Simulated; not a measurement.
# CH8N2OSi: molecular dynamics, part 3 of 3

Purpose: to follow the molecule's vibrations and see whether its bonds hold. The start is relaxed first. Runs: 100 steps of 0.5 fs under a Langevin thermostat at 400 K; 100 steps of 0.5 fs under a Nosé-Hoover thermostat at 200 K; 100 steps of 0.5 fs at constant energy (fourth-order Milne integrator), with velocities drawn for 2000 K. SMILES of the start: CO[SiH](N)N.

RKS PBE0-D4/STO-3G.

## 15. Positions and forces

Positions (Å) and forces (eV/Å):

```xyz
13
time_fs=6.0 T=902 dE=1.5610
Si   -0.007   -0.006   -0.171    0.775   -1.800    3.988
H    -0.526    0.257    1.248    1.158   -1.281   -1.045
N     1.774    0.143   -0.321   -0.038   -2.252    2.925
H     2.352   -0.725   -0.008   -1.884    1.287    0.266
H     2.273    0.298   -1.170    0.029    1.178   -2.780
O    -0.686    1.266   -0.865   -2.290    4.428   -2.054
C    -2.181    1.419   -0.800    2.495   -1.762   -0.918
H    -2.667    1.250    0.209    0.587    0.513   -0.650
H    -2.452    2.409   -1.279    0.131   -1.007    0.677
H    -2.444    0.550   -1.459   -1.393    0.793    0.177
N    -0.550   -1.542   -0.792   -0.603   -0.983    0.499
H    -1.431   -2.086   -0.581    0.748    0.988    0.904
H    -0.658   -1.402   -1.787    0.286   -0.104   -1.989
13
time_fs=12.5 T=1059 dE=1.3375
Si    0.018    0.011   -0.168    1.543   -1.346    0.873
H    -0.364    0.257    1.177    0.258   -0.907    1.295
N     1.835    0.060   -0.327   -2.086    2.754   -1.944
H     2.185   -0.788    0.136    1.025   -0.441   -0.753
H     2.324    0.435   -1.264   -1.346   -2.024    2.913
O    -0.763    1.295   -0.828   -0.477    2.308   -1.853
C    -2.196    1.389   -0.848    0.413   -1.414   -1.490
H    -2.768    1.165    0.055    0.132   -0.317    0.972
H    -2.454    2.398   -1.127   -0.099    1.319   -0.094
H    -2.673    0.775   -1.666    0.411   -0.018    0.507
N    -0.550   -1.521   -0.786    0.612    0.631   -1.359
H    -1.332   -2.090   -0.383    0.153    0.716   -0.536
H    -0.636   -1.343   -1.843   -0.538   -1.264    1.471
13
time_fs=19.0 T=1126 dE=1.2429
Si    0.064    0.009   -0.146   -0.804    0.006    1.063
H    -0.101   -0.075    1.388   -0.157    0.077   -2.020
N     1.818    0.008   -0.314   -0.164    4.004   -3.333
H     2.229   -0.838    0.001    0.870   -2.309    0.863
H     2.311    0.260   -1.266   -1.569   -0.655    2.237
O    -0.841    1.380   -0.837    4.815   -1.227   -0.189
C    -2.215    1.347   -0.922   -2.746    2.558    2.624
H    -2.717    1.021    0.033    0.049   -0.346   -0.593
H    -2.441    2.461   -0.924   -0.470   -0.817   -0.303
H    -2.808    0.957   -1.757    0.528   -0.960   -0.781
N    -0.530   -1.484   -0.792   -0.017   -0.448   -2.011
H    -1.270   -1.915   -0.254   -1.010   -0.623    0.726
H    -0.786   -1.647   -1.824    0.674    0.741    1.718
13
time_fs=25.0 T=811 dE=1.6900
Si    0.097    0.007   -0.120   -2.236   -0.035   -2.829
H     0.087   -0.423    1.204   -0.943    0.380    1.891
N     1.794   -0.008   -0.315    1.242   -1.104    3.078
H     2.252   -0.956   -0.106   -1.375    1.171    0.780
H     2.144    0.092   -1.204    1.399    1.517   -4.806
O    -0.823    1.440   -0.851    1.851   -0.982    0.574
C    -2.296    1.355   -0.944    1.496   -0.932    0.677
H    -2.680    0.750   -0.089   -0.553    0.245   -0.414
H    -2.598    2.420   -0.813   -0.511   -0.486   -0.354
H    -2.678    0.909   -1.924    0.385    0.596    0.997
N    -0.523   -1.466   -0.797   -0.560   -0.078    3.094
H    -1.261   -1.788   -0.137    0.124   -0.432   -0.224
H    -0.832   -1.774   -1.690   -0.318    0.141   -2.464
13
time_fs=31.0 T=718 dE=1.8229
Si    0.102    0.003   -0.117   -3.289   -0.152    1.365
H    -0.002   -0.549    1.339   -0.220    1.751   -1.637
N     1.816   -0.006   -0.332    1.138    0.025   -1.286
H     2.022   -1.035    0.000    0.215    1.880   -1.573
H     1.983    0.131   -1.408    0.414   -1.116    2.002
O    -0.764    1.477   -0.853   -1.302   -1.018    1.432
C    -2.340    1.341   -0.937    3.720   -1.789   -0.223
H    -2.795    0.558   -0.311    0.177    0.133    0.603
H    -2.890    2.275   -0.811    0.372    0.617    0.216
H    -2.474    0.962   -1.952   -0.562    0.198   -0.706
N    -0.537   -1.464   -0.775   -1.328   -0.906    1.137
H    -1.269   -1.815   -0.076    0.790   -0.015   -1.645
H    -0.820   -1.681   -1.753   -0.123    0.392    0.315
13
time_fs=37.5 T=1036 dE=1.3698
Si    0.067    0.002   -0.109   -1.693    1.838   -1.875
H    -0.223   -0.154    1.239   -0.058    0.188    1.828
N     1.854    0.023   -0.362   -0.599    2.228   -3.810
H     1.978   -0.957   -0.180    1.009   -3.006    1.093
H     1.988   -0.074   -1.487   -0.454    0.806    2.729
O    -0.728    1.491   -0.821   -2.028   -1.538    1.186
C    -2.286    1.282   -0.942    0.939    0.166   -0.850
H    -2.816    0.427   -0.422    1.165    0.434   -0.147
H    -2.986    2.171   -0.749    1.931   -0.533    0.356
H    -2.418    1.122   -2.037   -0.211   -0.309    0.262
N    -0.565   -1.475   -0.742   -0.013   -0.025   -2.872
H    -1.307   -1.994   -0.262   -0.420    0.039    0.446
H    -0.833   -1.434   -1.782    0.431   -0.287    1.653
13
time_fs=44.0 T=1215 dE=1.1158
Si    0.006    0.024   -0.109    0.650    1.309    2.412
H    -0.372    0.306    1.381    0.982   -1.220   -1.871
N     1.877    0.048   -0.417   -2.021   -0.819    3.145
H     2.134   -0.974   -0.200   -0.215    0.671    0.573
H     1.967   -0.060   -1.410    0.020    0.378   -3.300
O    -0.737    1.468   -0.763    0.531   -1.219   -0.918
C    -2.171    1.217   -0.980    1.218    1.142    0.003
H    -2.535    0.316   -0.479   -0.517   -0.369    0.106
H    -2.609    2.113   -0.517   -0.942   -0.060   -0.088
H    -2.454    1.196   -2.063    0.174   -0.142    0.432
N    -0.596   -1.493   -0.739    1.720    1.688   -1.648
H    -1.341   -2.057   -0.389   -1.613   -0.765    1.347
H    -0.836   -1.290   -1.731    0.011   -0.592   -0.195
13
time_fs=50.0 T=707 dE=1.8389
Si   -0.040    0.057   -0.092    4.551   -1.979   -2.201
H    -0.249    0.404    1.208   -0.223   -0.727    3.057
N     1.849    0.062   -0.457   -1.940   -0.745    1.850
H     2.277   -0.904   -0.034   -1.408    2.333   -2.086
H     1.901    0.080   -1.524    0.410   -1.054    0.693
O    -0.732    1.423   -0.728    4.083    1.135   -2.040
C    -2.045    1.183   -1.000   -3.722   -0.191    1.754
H    -2.374    0.207   -0.562   -0.626    0.270   -0.381
H    -2.498    1.979   -0.376   -1.622   -0.043   -0.655
H    -2.438    1.205   -2.032    0.427    0.296   -0.441
N    -0.615   -1.497   -0.759   -0.852   -0.347    2.251
H    -1.457   -2.010   -0.308    1.333    1.204   -0.710
H    -0.851   -1.346   -1.742   -0.411   -0.152   -1.092
```

Reading of run 3. The temperature starts at 2000 K and averages 941 K in the second half, where it ranges from 672 to 1236 K; a mean near half the start is what vibrations about a minimum give, since they share energy equally between motion and strain. The total energy strays from its start by at most 0.17 meV/atom, 0.2 % of the mean kinetic energy, which is good for a step of 0.5 fs. The bonds all hold.

## 16. Outcome

The summary covers parts 1 to 3.

| quantity | value |
| --- | --- |
| relaxation of the start | 24 moves, 1.027 eV lower |
| run 1: length | 100 steps of 0.5 fs |
| run 1: temperature, first and last step | 369 and 384 K |
| run 1: temperature, second half | mean 334 K, from 246 to 402 K |
| run 1: potential energy, second half | +33 meV/atom from this run's first step |
| run 1: bonds formed or broken | 0 |
| run 2: length | 100 steps of 0.5 fs |
| run 2: temperature, first and last step | 200 and 120 K |
| run 2: temperature, second half | mean 98 K, from 65 to 126 K |
| run 2: potential energy, second half | +12 meV/atom from this run's first step |
| run 2: largest change of the conserved energy | 0.14 meV/atom |
| run 2: bonds formed or broken | 0 |
| run 3: length | 100 steps of 0.5 fs |
| run 3: temperature, first and last step | 2000 and 707 K |
| run 3: temperature, second half | mean 941 K, from 672 to 1236 K |
| run 3: potential energy, second half | +116 meV/atom from this run's first step |
| run 3: largest change of the total energy | 0.17 meV/atom |
| run 3: bonds formed or broken | 0 |

**Reading.** Mean temperatures of the second halves: 334 K, 98 K, 941 K. No bond formed or broke in any run. A run of 50 fs with 13 atoms shows the motion but fixes no equilibrium value. The nuclei move classically, without zero-point motion, which matters most for hydrogen. In so small a basis the energies are only a sketch.

Wall times with 13 atoms in the input: PBE0-D4/STO-3G relaxation, 81 s; PBE0-D4/STO-3G dynamics (3 runs), 4.1 min each. They ran on one thread of Arm Neoverse V2. Launch command: `dft run input.yaml --threads 1 --pin off --max-ram 2048MiB --backend cpu --events-out ev --progress --plain --runs-dir out`. This isn't a like-for-like benchmark. The hosts were shared, and the program was a development build.
